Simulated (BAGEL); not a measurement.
**quartet CaCl: levels of theory compared**

Wanted: a comparison of 4 runs (UHF/3-21G, UHF/6-31G*, ROHF/cc-pVTZ, FCI/STO-3G) of quartet CaCl. 

The results are computed with BAGEL 1.2.2.

10 further runs of the same task are left out: 2 that didn't finish, 8 set aside as unsound or not needed. Runs told in other sessions of the task aren't counted.

**1. Starting point**

The species is CaCl (2 atoms), meant as a quartet with charge 0. As SMILES of the parent species, `[Cl][Ca]`. Geometry: relaxed at PBE0-D4/def2-TZVP. That shape belongs to the parent species and isn't relaxed for this state.

Bond lengths: Cl1–Ca2 2.430 Å.

**2. A single-point energy at UHF/3-21G (density fitting with qzvpp-jkfit) (run 1)**

Input file job.json:

```json
{ "bagel" : [

{
  "title" : "molecule",
  "basis" : "3-21g",
  "df_basis" : "qzvpp-jkfit",
  "angstrom" : true,
  "geometry" : [
    { "atom" : "Cl", "xyz" : [       0.000000,       0.000000,      -0.032760 ] },
    { "atom" : "Ca", "xyz" : [       0.000000,       0.000000,       2.397140 ] }
  ]
},

{
  "title" : "uhf",
  "nopen" : 3
},

{
  "title" : "print",
  "file" : "orbitals.molden",
  "orbitals" : true
}

]}
```

Launch:

```
BAGEL_NUM_THREADS=1 BAGEL job.json > job.out
```

Log:

```text
* using 1 threads per process

  ===============================================================
  ===============================================================

  *** Geometry ***

  { "atom" : "Cl", "xyz" : [      0.000000,      0.000000,     -0.061907 ] },
  { "atom" : "Ca", "xyz" : [      0.000000,      0.000000,      4.529938 ] },

  Number of auxiliary basis functions:      288

  Since a DF basis is specified, we compute 2- and 3-index integrals:
    o Being stored without compression. Storage requirement is 0.002 GB

  Number of basis functions:       30
  Number of electrons      :       37

    * METHOD: MOLECULE                             0.05

  *** Open-shell HF ***

  === Nuclear Repulsion ===
    74.0443029046

      * DIIS with orbital gradients will be used.

  === UHF iteration (3-21g) ===
      0      -1130.55419840          0.01157169           0.02
      1      -1130.58265623          0.00287880           0.02
      2      -1130.58831859          0.00118523           0.02
      3      -1130.58993784          0.00040168           0.02
      4      -1130.59016724          0.00013890           0.02
      5      -1130.59018399          0.00010926           0.02
      6      -1130.59019392          0.00010020           0.02
      7      -1130.59021252          0.00008502           0.02
      8      -1130.59024990          0.00003298           0.02
      9      -1130.59025444          0.00000746           0.02
     10      -1130.59025452          0.00000159           0.02
     11      -1130.59025452          0.00000036           0.02
     12      -1130.59025452          0.00000016           0.02
     13      -1130.59025452          0.00000007           0.02
     14      -1130.59025452          0.00000004           0.02
     15      -1130.59025452          0.00000004           0.02
     16      -1130.59025452          0.00000003           0.02
     17      -1130.59025452          0.00000002           0.02
     18      -1130.59025452          0.00000000           0.02
    * SCF iteration converged.

    * S^2 (UHF) is 3.7505

    * Permanent dipole moment:
           (    0.000000,    -0.000000,     0.977110) a.u.

    * METHOD: UHF                                  0.35

    * METHOD: PRINT                                0.00

  ===============================================================
```

It took 0.52 s on 1 thread of Arm Neoverse V1, shared host.

**3. A single-point energy at UHF/6-31G(d) (density fitting with qzvpp-jkfit, spherical functions) (run 2)**

Input file input.json:

```json
{ "bagel": [

{
  "title": "molecule",
  "basis": "6-31gs.json",
  "df_basis": "qzvpp-jkfit",
  "angstrom": "true",
  "geometry": [
    { "atom": "Cl", "xyz": [       0.000000,       0.000000,      -0.032760 ] },
    { "atom": "Ca", "xyz": [       0.000000,       0.000000,       2.397140 ] }
  ]
},

{
  "title": "uhf",
  "nopen": 3
},

{
  "title": "print",
  "file": "orbitals.molden",
  "orbitals": "true"
}

]}
```

The basis set 6-31G* is read from a file made from the Basis Set Exchange's data (not shown).

Launch:

```
BAGEL_NUM_THREADS=1 BAGEL input.json > input.out
```

Log:

```text
* using 1 threads per process

  ===============================================================
  ===============================================================

  *** Geometry ***

  { "atom" : "Cl", "xyz" : [      0.000000,      0.000000,     -0.061907 ] },
  { "atom" : "Ca", "xyz" : [      0.000000,      0.000000,      4.529938 ] },

  Number of auxiliary basis functions:      288

  Since a DF basis is specified, we compute 2- and 3-index integrals:
    o Being stored without compression. Storage requirement is 0.006 GB

  Number of basis functions:       50
  Number of electrons      :       37

    * METHOD: MOLECULE                             0.08

  *** Open-shell HF ***

  === Nuclear Repulsion ===
    74.0443029046

      * DIIS with orbital gradients will be used.

  === UHF iteration (6-31gs.json) ===
      0      -1136.04090648          0.00949125           0.03
      1      -1136.07132359          0.00272665           0.03
      2      -1136.07609553          0.00110143           0.03
      3      -1136.07731148          0.00062763           0.03
      4      -1136.07773161          0.00029661           0.03
      5      -1136.07782502          0.00010678           0.03
      6      -1136.07783710          0.00005183           0.03
      7      -1136.07784066          0.00004268           0.03
      8      -1136.07784322          0.00004010           0.03
      9      -1136.07785139          0.00003232           0.03
     10      -1136.07786133          0.00002097           0.03
     11      -1136.07786438          0.00001292           0.03
     12      -1136.07786551          0.00000632           0.03
     13      -1136.07786565          0.00000248           0.03
     14      -1136.07786566          0.00000105           0.03
     15      -1136.07786566          0.00000054           0.03
     16      -1136.07786566          0.00000027           0.03
     17      -1136.07786566          0.00000016           0.03
     18      -1136.07786566          0.00000013           0.03
     19      -1136.07786566          0.00000009           0.03
     20      -1136.07786566          0.00000005           0.03
     21      -1136.07786566          0.00000003           0.03
     22      -1136.07786566          0.00000001           0.03
     23      -1136.07786566          0.00000001           0.03
    * SCF iteration converged.

    * S^2 (UHF) is 3.7556

    * Permanent dipole moment:
           (   -0.000000,    -0.000000,     1.267221) a.u.

    * METHOD: UHF                                  0.76

    * METHOD: PRINT                                0.01

  ===============================================================
```

Run time: 0.97 s. Hardware: 1 thread of Arm Neoverse V1, shared host.

Run 3 isn't shown in full; the table further down has it.

**4. The energy at FCI/STO-3G (density fitting with qzvpp-jkfit) (run 4)**

Input file input.json:

```json
{ "bagel" : [

{
  "title" : "molecule",
  "basis" : "sto-3g",
  "df_basis" : "qzvpp-jkfit",
  "angstrom" : "true",
  "geometry" : [
    { "atom" : "Cl", "xyz" : [       0.000000,       0.000000,      -0.032760 ] },
    { "atom" : "Ca", "xyz" : [       0.000000,       0.000000,       2.397140 ] }
  ]
},

{ "title" : "hf", "charge" : 1 },

{ "title" : "fci", "nstate" : 1, "ncore" : 10, "nspin" : 3 }

]}
```

Launch:

```
BAGEL_NUM_THREADS=1 BAGEL input.json > input.out
```

Log:

```text
* using 1 threads per process

  ===============================================================
  ===============================================================

  *** Geometry ***

  { "atom" : "Cl", "xyz" : [      0.000000,      0.000000,     -0.061907 ] },
  { "atom" : "Ca", "xyz" : [      0.000000,      0.000000,      4.529938 ] },

  Number of auxiliary basis functions:      288

  Since a DF basis is specified, we compute 2- and 3-index integrals:
    o Being stored without compression. Storage requirement is 0.001 GB

  Number of basis functions:       22
  Number of electrons      :       37

    * METHOD: MOLECULE                             0.05

  *** RHF ***

  === Nuclear Repulsion ===
    74.0443029046

      * DIIS with orbital gradients will be used.

  === RHF iteration (sto-3g) ===
      0      -1124.39909517          0.00931757           0.01
      1      -1124.43108584          0.00104381           0.01
      2      -1124.43148375          0.00032155           0.01
      3      -1124.43153979          0.00006947           0.01
      4      -1124.43154345          0.00002113           0.01
      5      -1124.43154379          0.00000482           0.01
      6      -1124.43154381          0.00000073           0.01
      7      -1124.43154381          0.00000003           0.01
      8      -1124.43154381          0.00000000           0.01
    * SCF iteration converged.

    * Permanent dipole moment:
           (    0.000000,    -0.000000,    -4.958559) a.u.

    * METHOD: HF                                   0.10

  ---------------------------
        FCI calculation
  ---------------------------

  Performs exactly the same way as Knowles & Handy 1984 CPL

  o alpha-beta strings
      length:           858
  o size of the space
      determinant space:  52272
      spin-adapted space: 41184

  o single displacement lists (alpha)
      length:          1980
  o single displacement lists (beta)
      length:         33264

     guess   0:   closed 11111.11....         open .....1..1.1.

  === FCI iteration ===

      0  0     -1124.32379165     1.01e-03      0.08
      1  0     -1124.38013679     4.47e-04      0.08
      2  0     -1124.38695491     1.63e-04      0.08
      3  0     -1124.38764230     5.66e-05      0.08
      4  0     -1124.38772167     1.88e-05      0.08
      5  0     -1124.38773036     6.47e-06      0.08
      6  0     -1124.38773152     2.77e-06      0.08
      7  0     -1124.38773177     1.40e-06      0.08
      8  0     -1124.38773182     5.24e-07      0.08
      9  0     -1124.38773183     1.72e-07      0.08
     10  0     -1124.38773183     6.62e-08      0.08
     11  0     -1124.38773183     2.36e-08      0.08
     12  0     -1124.38773183     9.31e-09      0.08
     13  0     -1124.38773183     4.44e-09      0.08
     14  0     -1124.38773183     1.55e-09      0.08
     15  0     -1124.38773183     4.04e-10      0.08
     16  0     -1124.38773183     1.09e-10      0.08
     17  0 *   -1124.38773183     2.92e-11      0.08

     * ci vector, state   0, <S^2> = 3.7500
       22222a22a.a.     0.9436317013
       22222a22..aa    -0.2234089693
       22222.22a.aa    -0.1202286102
       22222a2aa.2.    -0.1019446009
       22222aa2aba.    -0.0975238461
       22222ab2aaa.     0.0927388905
       2222a222a.a.    -0.0713175575
       2222222aa..a     0.0509142237

    * METHOD: FCI                                  1.42

  ===============================================================
```

It took 1.7 s on 1 thread of Arm Neoverse V1, shared host.

**5. All runs side by side**

| run | level | start charge | start multiplicity | energy (Eh) | dipole moment (D) | ⟨S²⟩ | wall time |
| --- | --- | --- | --- | --- | --- | --- | --- |
| 1 | UHF/3-21G (density fitting with qzvpp-jkfit) | – | – | -1130.590255 | 2.48 | 3.751 | 0.52 s |
| 2 | UHF/6-31G* (density fitting with qzvpp-jkfit, spherical functions) | – | – | -1136.077866 | 3.22 | 3.756 | 0.97 s |
| 3 | ROHF/cc-pVTZ (density fitting with qzvpp-jkfit) | – | – | -1136.165589 | 4.07 | 3.750 | 1.6 s |
| 4 | FCI/STO-3G (density fitting with qzvpp-jkfit) | 1 | 1 | -1124.387732 | – | – | 1.7 s |

**6. Summary of results**

| quantity | value |
| --- | --- |
| run 4: total energy | -1124.38773 Eh |

In words: Over runs 1, 2, 3 the dipole moment (its size) runs from 2.48 D (UHF/3-21G) to 4.07 D (ROHF/cc-pVTZ). The two ends differ in method and basis. In run 4 the basis is minimal, so the values are rough. All runs together took 4.8 s, the longest 1.7 s.
